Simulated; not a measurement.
# An O vacancy in zincblende ZnO, 63 atoms, charge +2, part 2 of 2

PAW. Earlier steps stand in the parts before.

**5. HSE06 on the same atoms**

Input file in.yaml:

```yaml
crystal:
  lattice:
    - [9.097311, 0.000000, 0.000000]
    - [0.000000, 9.097311, 0.000000]
    - [0.000000, 0.000000, 9.097311]
  atoms:
    - { symbol: Zn, position: [0.000655, 0.000282, 0.002064] }
    - { symbol: Zn, position: [0.996082, 0.998118, 0.500422] }
    - { symbol: Zn, position: [0.006946, 0.500058, 0.006352] }
    - { symbol: Zn, position: [0.985541, 0.514198, 0.489930] }
    - { symbol: Zn, position: [0.499019, 0.999987, 0.002099] }
    - { symbol: Zn, position: [0.503606, 0.002235, 0.500394] }
    - { symbol: Zn, position: [0.492778, 0.500186, 0.006371] }
    - { symbol: Zn, position: [0.514680, 0.486049, 0.490266] }
    - { symbol: Zn, position: [0.249735, 0.249271, 0.002099] }
    - { symbol: Zn, position: [0.251982, 0.253859, 0.500394] }
    - { symbol: Zn, position: [0.250030, 0.750907, 0.002064] }
    - { symbol: Zn, position: [0.247865, 0.746335, 0.500422] }
    - { symbol: Zn, position: [0.749934, 0.243031, 0.006370] }
    - { symbol: Zn, position: [0.735795, 0.264930, 0.490265] }
    - { symbol: Zn, position: [0.749805, 0.757198, 0.006352] }
    - { symbol: Zn, position: [0.763945, 0.735794, 0.489929] }
    - { symbol: Zn, position: [0.249808, 0.000060, 0.251909] }
    - { symbol: Zn, position: [0.249937, 0.000190, 0.748722] }
    - { symbol: Zn, position: [0.249939, 0.500060, 0.261485] }
    - { symbol: Zn, position: [0.249996, 0.500218, 0.740359] }
    - { symbol: Zn, position: [0.749807, 0.000192, 0.261484] }
    - { symbol: Zn, position: [0.749965, 0.000248, 0.740359] }
    - { symbol: Zn, position: [0.749794, 0.500046, 0.233003] }
    - { symbol: Zn, position: [0.749842, 0.500097, 0.782192] }
    - { symbol: Zn, position: [0.999953, 0.249959, 0.254228] }
    - { symbol: Zn, position: [0.023907, 0.226258, 0.774642] }
    - { symbol: Zn, position: [0.008568, 0.758820, 0.240108] }
    - { symbol: Zn, position: [0.999352, 0.749605, 0.752933] }
    - { symbol: Zn, position: [0.490998, 0.241251, 0.240052] }
    - { symbol: Zn, position: [0.500533, 0.250786, 0.752977] }
    - { symbol: Zn, position: [0.499706, 0.750205, 0.254228] }
    - { symbol: Zn, position: [0.476005, 0.774159, 0.774642] }
    - { symbol: O, position: [0.123954, 0.125822, 0.126956] }
    - { symbol: O, position: [0.124458, 0.125285, 0.622563] }
    - { symbol: O, position: [0.133067, 0.623991, 0.127489] }
    - { symbol: O, position: [0.115692, 0.621348, 0.622608] }
    - { symbol: O, position: [0.625916, 0.116750, 0.127412] }
    - { symbol: O, position: [0.628321, 0.133989, 0.622579] }
    - { symbol: O, position: [0.619709, 0.630110, 0.120330] }
    - { symbol: O, position: [0.366497, 0.376169, 0.127412] }
    - { symbol: O, position: [0.383737, 0.378574, 0.622579] }
    - { symbol: O, position: [0.375569, 0.874207, 0.126956] }
    - { symbol: O, position: [0.375033, 0.874710, 0.622563] }
    - { symbol: O, position: [0.879858, 0.369961, 0.120330] }
    - { symbol: O, position: [0.748958, 0.499208, 0.576771] }
    - { symbol: O, position: [0.873738, 0.883320, 0.127490] }
    - { symbol: O, position: [0.871096, 0.865944, 0.622608] }
    - { symbol: O, position: [0.373846, 0.124099, 0.377971] }
    - { symbol: O, position: [0.374228, 0.124481, 0.874723] }
    - { symbol: O, position: [0.383206, 0.621735, 0.385991] }
    - { symbol: O, position: [0.373082, 0.622264, 0.871060] }
    - { symbol: O, position: [0.871483, 0.133457, 0.385990] }
    - { symbol: O, position: [0.872012, 0.123335, 0.871060] }
    - { symbol: O, position: [0.878618, 0.628870, 0.347349] }
    - { symbol: O, position: [0.877991, 0.628244, 0.885681] }
    - { symbol: O, position: [0.116355, 0.378074, 0.385890] }
    - { symbol: O, position: [0.126729, 0.378087, 0.871246] }
    - { symbol: O, position: [0.125574, 0.875827, 0.378082] }
    - { symbol: O, position: [0.125427, 0.875680, 0.874702] }
    - { symbol: O, position: [0.620694, 0.370945, 0.346966] }
    - { symbol: O, position: [0.621728, 0.371981, 0.885769] }
    - { symbol: O, position: [0.627821, 0.866608, 0.385890] }
    - { symbol: O, position: [0.627834, 0.876982, 0.871246] }
  symmetry: { detect: false }
kpoints:
  mp_grid: { grid: [1, 1, 1], shift: [0.25, 0.25, 0.25] }
hamiltonian:
  xc: hse06
total_charge: 2
scf:
  occupations: { method: fermi_dirac, width: 0.01 }
output:
  forces: true
  eigenvalues: true
  populations: true
  charged_corrections: { epsilon: 8.5 }
  eigenstates: { kpoints: [[0.25, 0.25, 0.25]], e_range: [-6.0, 6.0], localisation: true }
```

Command:

```
dft run in.yaml --threads 8 --pin off --max-ram 118750MiB --runs-dir r --events-out ev --progress --plain --backend cuda --devices 0, --max-vram 170GiB
```

The log of this run was not kept. Its report gave:

| item | value |
| --- | --- |
| plane waves | 14771 |
| k points | 1 |
| bands | 347 |
| electrons | 568 |
| SCF iterations | 20 |
| outer exchange loops | 2 |
| free energy (eV) | -123819.8962 |
| E at zero smearing (eV) | -123819.8962 |
| Fermi energy (eV) | 7.480 |
| largest force (eV/Å) | 0.126 on atom 45 |
| monopole term (eV) | 1.057 |

Run time: 16 s. Hardware: 1 × NVIDIA GB200 with 8 threads of Arm Neoverse-V2, shared host; peak host memory 3.1 GiB.

Top filled level 5.886 eV, lowest empty level 9.073 eV: 3.19 eV apart at the single k point (¼, ¼, ¼).

Frontier states and how far they spread:

| level (eV) | spin | filling | atoms sharing it | main element | its share | largest atom |
| --- | --- | --- | --- | --- | --- | --- |
| -0.42 | both | 2.00 | 40.9 | O | 0.74 | – |
| -0.42 | both | 2.00 | 42.5 | O | 0.72 | – |
| -0.33 | both | 2.00 | 32.2 | O | 0.74 | – |
| -0.32 | both | 2.00 | 33.5 | O | 0.73 | – |
| -0.27 | both | 2.00 | 21.8 | O | 0.74 | O60 (0.13) |
| -0.02 | both | 2.00 | 43.8 | O | 0.74 | – |
| 0.00 | both | 2.00 | 47.3 | O | 0.74 | – |
| 3.19 | both | 0.00 | 45.7 | Zn | 0.54 | – |

**6. What came out**

The summary covers parts 1 to 2.

```
                   level         time  top filled to lowest empty (eV)
      PBEsol, relaxation  4.8 s (GPU)                             1.69
                   HSE06   15 s (GPU)                             3.31
HSE06, at the band's top   16 s (GPU)                             3.19
```

```
                   quantity                             value
                 relaxation  6 recorded steps, 1.68 eV gained
              largest shift                     0.47 Å (Zn32)
barrier forwards, backwards                     1.28, 1.28 eV
                       jump                       O by 3.23 Å
            band iterations                                 9
    top less start by HSE06                           1.40 eV
```

**In words.** The relaxation lowers the energy by 1.68 eV; the largest shift is 0.47 Å (Zn32). The PBEsol barrier is 1.28 eV forwards and 1.28 eV back, about 49 times kT at 300 K, without charge corrections. The cell's size and k points aren't converged for it. The top is a first-order saddle. On the same two geometries HSE06 gives 1.40 eV. At the same k points, PBEsol gives a spacing 1.62 eV smaller than the 3.31 eV of HSE06. In a defect cell this spacing can involve defect levels, so it need not be the gap.
